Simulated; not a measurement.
# Ta2Br3N: from a guess to a relaxed structure, part 3 of 3

Aim: relax a trial structure of Ta2Br3N and see where it ends.

DFT PBE, scalar-relativistic, plane waves, PAW. The steps go on from the part before.

### 5 Changing settings: ecutrho_ratio 12

The input, input.yaml:

```yaml
crystal:
  lattice:
    - [5.9845046031, 0.0, 0.0]
    - [-2.9922523015, 5.1827330153, 0.0]
    - [0.0, 0.0, 4.301876926]
  atoms:
    - { symbol: Ta, position: [0.3333333333, 0.6666666667, 0.0], spin: 0.47 }
    - { symbol: Ta, position: [0.6666666667, 0.3333333333, 0.0], spin: 0.47 }
    - { symbol: Br, position: [0.5, 0.0, 0.5] }
    - { symbol: Br, position: [0.5, 0.5, 0.5] }
    - { symbol: Br, position: [0.0, 0.5, 0.5] }
    - { symbol: "N", position: [0.0, 0.0, 0.0], spin: 2.45 }
basis:
  ecutwfc: 420
  ecutrho_ratio: 12
kpoints:
  mp_grid: { grid: [6, 6, 10] }
hamiltonian:
  xc: pbe
scf:
  occupations: { method: gaussian, width: 0.1 }
output:
  forces: true
  eigenvalues: true
  stress: true
magnetization:
  spin_polarized: true
```

Command:

```console
$ dft run input.yaml --threads 1 --pin off --max-ram 2048MiB --backend cpu --events-out ev --progress --plain --runs-dir out
```

What it wrote:

```text
Warning: RAYON_NUM_THREADS=1 ignored (pool sized by the plan → 1); use --threads N
Engine: dft, aarch64-unknown-linux-gnu
Pseudopotentials: kind: paw
Pseudopotential: Ta, paw, valence charge 13, recommended cutoff 420 eV (normal), Ta.paw
Pseudopotential: Br, paw, valence charge 7, recommended cutoff 420 eV (normal), Br.paw
Pseudopotential: N, paw, valence charge 5, recommended cutoff 420 eV (normal), N.paw
Functional definition: PBE
  parameter kappa = 0.804
  parameter beta = 0.06672455060314922
  exchange = pbe_x(kappa = kappa, mu = beta*pi^2/3)
  correlation = pbe_c(beta = beta)
Crystal: 6 atoms, lattice volume = 133.427 Å³
Basis set: ecut = 420 eV, 2601 PW (Γ), exchange–correlation on 144×144×100 points (8 copies of the dense FFT grid, shifted against one another)
Bands: 34, of which v1, the nominal top of the filled ones, is band 26 counted from 1 (25 counted from 0)
Symmetry: 24 space group operations
Space group: P6/mmm (ITA 191), of the structure as read, at distance tolerance 5.1e-5 Å
Magnetic group: BNS 191.233 (UNI 1463), of the structure as read, at distance tolerance 5.1e-5 Å
k-points: 42 of 360
Non-local potential: Ta, projectors of the file, l = 0: 3, l = 1: 2, l = 2: 2, l = 3: 1
Non-local potential: Br, projectors of the file, l = 0: 2, l = 1: 2, l = 2: 2
Non-local potential: N, projectors of the file, l = 0: 2, l = 1: 2, l = 2: 1
PAW form: soft (Blöchl's): semilocal exchange-correlation on the pseudo side does not see the compensation charge
PAW one-centre angular grid: Ta, 590 points (default); XC on 64 Gauss nodes
PAW one-centre angular grid: Br, 110 points (default); XC on 64 Gauss nodes
PAW one-centre angular grid: N, 110 points (default); XC on 64 Gauss nodes
Initial density: superposition of atomic densities (chi_scale 0.1, normalization cell, long waves kept (reshape's long-wave potential 0.01 eV rms))
Starting moments: Σ|m| = 3.39 μB on 3 of 6 sites
Initial wavefunctions: pseudopotential atomic-orbital guess
Functional: x = pbe(κ = 0.804, μ = 0.2195149727645171), c = pbe(β = 0.06672455060314922)
SCF iter   1: F=—  HF=-28590.686500 eV  |F-HF|=—  |Δ(HF+E_count)|=         —  Δρ=3.43e-2 (↑2.79e-2 ↓3.43e-2)  dr2=1.20e1  dr2_m=6.01e-2  M=2.660 μB ∫|m|=2.697 μB  β_m=0.30  ethr=3.10e-3  ⟨swp⟩=6.5  Hψ=12871  notcnv=0
Mixer restart at iter 1: flushing history
preconditioner: auto → Kerker (q_TF=auto, 2.332 Å⁻¹)  [metal: Δε(μ)=0.001 eV  Ē_g=7.285 eV  σ=0.100 eV  W_gap=0.00  n_scr=26 (ndim 8)  ℏωp=19.3 eV  f_vac=0.021  D(μ)=5.21/eV (n_scr^D=44)]
spin=Collinear: Kerker preconditioning applied to the charge; magnetization (m = ρ↑ − ρ↓) channel mixes plain (no charge-response kernel on spin).
SCF iter   2: F=—  HF=-28590.343417 eV  |F-HF|=—  |Δ(HF+E_count)|=   3.43e-1  Δρ=2.35e-2 (↑1.79e-2 ↓2.35e-2)  dr2=5.81e0  dr2_m=3.49e-2  M=2.617 μB ∫|m|=2.671 μB  β_m=0.60  ethr=3.10e-3  ⟨swp⟩=2.7  Hψ=4945  notcnv=0  defer=124
SCF iter   3: F=—  HF=-28589.070086 eV  |F-HF|=—  |Δ(HF+E_count)|=    1.27e0  Δρ=8.15e-3 (↑4.82e-3 ↓8.15e-3)  dr2=2.93e-1  dr2_m=1.49e-2  M=2.341 μB ∫|m|=2.482 μB  β_m=0.80  ethr=3.10e-3  ⟨swp⟩=3.3  Hψ=5916  notcnv=0  defer=125
SCF iter   4: F=—  HF=-28589.287002 eV  |F-HF|=—  |Δ(HF+E_count)|=   2.17e-1  Δρ=4.84e-3 (↑3.90e-3 ↓4.84e-3)  dr2=1.08e-1  dr2_m=1.24e-2  M=2.212 μB ∫|m|=2.381 μB  β_m=0.90  ethr=5.64e-4  ⟨swp⟩=2.4  Hψ=5394  notcnv=0  defer=123
SCF iter   5: F=—  HF=-28589.283439 eV  |F-HF|=—  |Δ(HF+E_count)|=   3.56e-3  Δρ=1.37e-3 (↑1.37e-3 ↓1.10e-3)  dr2=1.67e-2  dr2_m=3.68e-4  M=2.280 μB ∫|m|=2.435 μB  β_m=0.93  ethr=2.08e-4  ⟨swp⟩=2.0  Hψ=4673  notcnv=0  defer=123
SCF iter   6: F=—  HF=-28589.284711 eV  |F-HF|=—  |Δ(HF+E_count)|=   1.27e-3  Δρ=9.04e-4 (↑5.94e-4 ↓9.04e-4)  dr2=6.23e-3  dr2_m=1.69e-4  M=2.300 μB ∫|m|=2.452 μB  β_m=0.96  ethr=3.21e-5  ⟨swp⟩=1.8  Hψ=4017  notcnv=0  defer=123
SCF iter   7: F=—  HF=-28589.285492 eV  |F-HF|=—  |Δ(HF+E_count)|=   7.80e-4  Δρ=3.20e-4 (↑3.20e-4 ↓2.98e-4)  dr2=8.01e-4  dr2_m=1.17e-5  M=2.308 μB ∫|m|=2.459 μB  β_m=0.98  ethr=1.20e-5  ⟨swp⟩=2.0  Hψ=4153  notcnv=0  defer=121
SCF iter   8: F=—  HF=-28589.285957 eV  |F-HF|=—  |Δ(HF+E_count)|=   4.66e-4  Δρ=1.27e-4 (↑1.27e-4 ↓9.77e-5)  dr2=1.21e-4  dr2_m=6.87e-6  M=2.317 μB ∫|m|=2.466 μB  β_m=0.99  ethr=1.54e-6  ⟨swp⟩=2.0  Hψ=4136  notcnv=0  defer=121
SCF iter   9: F=—  HF=-28589.286044 eV  |F-HF|=—  |Δ(HF+E_count)|=   8.68e-5  Δρ=4.91e-5 (↑4.91e-5 ↓3.79e-5)  dr2=8.89e-6  dr2_m=1.53e-6  M=2.327 μB ∫|m|=2.474 μB  β_m=1.00  ethr=2.32e-7  ⟨swp⟩=2.1  Hψ=4097  notcnv=0  defer=121
SCF iter  10: F=—  HF=-28589.286055 eV  |F-HF|=—  |Δ(HF+E_count)|=   1.03e-5  Δρ=2.28e-5 (↑2.28e-5 ↓2.01e-5)  dr2=2.32e-7  dr2_m=5.14e-7  M=2.331 μB ∫|m|=2.478 μB  β_m=1.00  ethr=1.71e-8  ⟨swp⟩=2.5  Hψ=4837  notcnv=0  defer=121
SCF iter  11: F=—  HF=-28589.286056 eV  |F-HF|=—  |Δ(HF+E_count)|=   1.16e-6  Δρ=1.12e-5 (↑9.91e-6 ↓1.12e-5)  dr2=8.85e-8  dr2_m=1.28e-7  M=2.334 μB ∫|m|=2.480 μB  β_m=1.00  ethr=4.46e-10  ⟨swp⟩=3.1  Hψ=5942  notcnv=0  defer=121
SCF iter  12: F=—  HF=-28589.286056 eV  |F-HF|=—  |Δ(HF+E_count)|=   2.77e-7  Δρ=5.69e-6 (↑3.70e-6 ↓5.69e-6)  dr2=4.96e-8  dr2_m=2.31e-8  M=2.336 μB ∫|m|=2.482 μB  β_m=1.00  ethr=1.70e-10  ⟨swp⟩=2.4  Hψ=5147  notcnv=0  defer=121
SCF iter  13: F=-28589.286056 eV  HF=-28589.286056 eV  |F-HF|=5.24e-10  |Δ(HF+E_count)|=   7.97e-8  Δρ=1.18e-6 (↑1.18e-6 ↓8.33e-7)  dr2=3.55e-9  dr2_m=4.28e-10  M=2.337 μB ∫|m|=2.482 μB  ethr=9.54e-11  ⟨swp⟩=10.3  Hψ=13294  notcnv=0
SCF 1 converged in 13 iterations: F = -28589.286056 eV  dr2 = 3.55e-9
SCF converged after 13 iterations
Magnetization: 2.3368 μB (27.1684 up, 24.8316 down)
Absolute magnetization: 2.4830 μB (∫|ρ↑−ρ↓|, with the PAW one-centre terms)
Spin contamination: 0.1792 ħ² per cell (⟨S²⟩ above its minimum at these occupations)
Per-site moments (μB) at R_I (Å): [(0.1060227992944923, 1.1380112382924148), (0.10602279929449247, 1.1380112382924148), (0.014748011113351868, 1.1380112382924148), (0.014748011113351889, 1.138011238292415), (0.01474801111335197, 1.1380112382924148), (1.9609660728968077, 1.4252515792143072)]
Free energy (F): -28589.286056 eV
Harris-Foulkes:  -28589.286056 eV  (|F-HF|=5.24e-10)
Internal energy: -28589.258590 eV  (E = F + TS)
E sigma→0 (E₀):  -28589.272323 eV
Entropy (-TS):   -0.027466 eV (-4.578 meV/atom)
Fermi energy:    9.331219 eV
--- Per-component energies (eV) ---
  E_band       = -453.004921
  E_kinetic    = 1251.296076
  E_local      = -2787.993793  (includes V_loc(G=0)·N_el)
  E_nonlocal   = 288.088819
  E_hartree    = 929.521088
  E_xc         = -1283.468793
  E_vxc        = -786.161414  (∫ρ·V_xc dr)
  E_paw        = -23658.738297  (= ΣΔE_a)
  E_vpaw       = -277.276241  (= ΣTr[D̂ρ^β])
  E_aug_tail   = -0.000004  (compensation charges beyond the density's cutoff)
  E_ewald      = -3327.963685
  E_smearing   = -0.027466  (= −TS)
  E_closure    = 0.000000  (closes the sum)
  Σ components = -28589.286056   (vs F -28589.286056, Δ=0.00e0)
--- Forces (eV/Å), atoms counted from 1 ---
  atom   1  Ta     0.00000000    -0.00000000    -0.00000000
  atom   2  Ta    -0.00000000     0.00000000     0.00000000
  atom   3  Br     0.00000000     0.00000000    -0.00000000
  atom   4  Br     0.00000000     0.00000000     0.00000000
  atom   5  Br    -0.00000000     0.00000000    -0.00000000
  atom   6  N      0.00000000    -0.00000000    -0.00000000
  max |Σ_I F_I| component: 2.60e-30 eV/Å
--- Stress (GPa, compression-positive) ---
       -0.001436       0.000000       0.000000
        0.000000      -0.001436      -0.000000
        0.000000      -0.000000       0.014670
  P = ⅓ Tr σ = 0.0039 GPa (0.039 kbar)
--- Band table (eV; the first three rows and the last of 84) ---
  k-point 0 ↑: bands = ["-59.8086", "-59.8031", "-26.4224", "-26.3981", "-26.2543", "-26.2543", "-26.1688", "-26.1688", "-8.9147", "-6.9795", "-6.9795", "-4.0665", "-0.1928", "3.0877", "3.0877", "3.2586", "3.2586", "3.3316", "6.6957", "6.8307", "6.8307", "7.2858", "7.4387", "7.9071", "7.9071", "8.9090", "8.9090", "8.9513", "8.9513", "10.0310", "10.9181", "10.9181", "11.6733", "12.9954"]
  k-point 1 ↑: bands = ["-59.8085", "-59.8031", "-26.4246", "-26.3997", "-26.2540", "-26.2540", "-26.1686", "-26.1686", "-8.8776", "-6.9897", "-6.9897", "-4.0672", "-0.1044", "3.0228", "3.0739", "3.0739", "3.2812", "3.2812", "6.7144", "6.7144", "6.8761", "7.2884", "7.4473", "7.8566", "7.8566", "8.9796", "8.9796", "9.2796", "9.2796", "10.3649", "10.8109", "10.8109", "11.5032", "12.4834"]
  k-point 2 ↑: bands = ["-59.8085", "-59.8030", "-26.4303", "-26.4039", "-26.2531", "-26.2531", "-26.1682", "-26.1682", "-8.7779", "-7.0161", "-7.0161", "-4.0697", "0.1426", "2.3694", "3.0335", "3.0335", "3.3410", "3.3410", "6.5398", "6.5398", "7.0150", "7.4701", "7.4887", "7.7192", "7.7192", "9.1752", "9.1752", "10.0478", "10.0478", "10.5629", "10.5629", "10.5916", "11.3054", "11.7934"]
  k-point 41 ↓: bands = ["-59.7527", "-59.7527", "-26.3291", "-26.3291", "-26.1986", "-26.1499", "-26.1499", "-26.1008", "-7.8681", "-7.8681", "-7.1045", "-1.1141", "2.0206", "2.0206", "2.6776", "2.6776", "3.5582", "4.0325", "5.0290", "5.9394", "5.9394", "8.5945", "8.5945", "8.8232", "8.8726", "8.8726", "10.3406", "10.5211", "10.9445", "10.9445", "11.1101", "11.2068", "11.2068", "12.5570"]
```

Run time: 30 s. Hardware: 1 thread of Arm Neoverse V2, shared host; peak memory 0.86 GiB.

```
    run     ending  energy change  pressure (GPa)  gap (eV)  abs. moment (μB)  force (eV/Å)  cycles     time
 step 4  converged              0             0.0      0.00              2.48          0.00       -  4.2 min
variant  converged   0.0 meV/atom             0.0      0.00              2.48          0.00      13     30 s
```

Changing the numerical grids hardly moves the energy: 0.0 meV/atom.

### 6 What came out

This closing draws on all 3 parts. Changes of volume or cell count from the first structure of part 1.

| quantity | value |
| --- | --- |
| symmetry at the end (tolerance 0.05 Å) | space group P6/mmm (No. 191) |
| conventional cell | a = 5.985 Å, b = 5.985 Å, c = 4.302 Å, α = 90.00°, β = 90.00°, γ = 120.00° |
| volume | 22.24 Å³/atom |
| energy over the elements (uncorrected; H, N, O, F and Cl as molecules) | +1.46 eV/atom |
| gap on the mesh | none (metal) |
| total moment | 2.34 μB/cell |

The space group P6/mmm (No. 191) is kept, and the volume per atom shrinks by 1.6 % from the first guess. With a positive formation energy it can't be a ground state. No finished test with a distortion of lower symmetry is shown, so the end may be a saddle point. The runs treat Ta without spin-orbit coupling. Other magnetic orders were not searched.
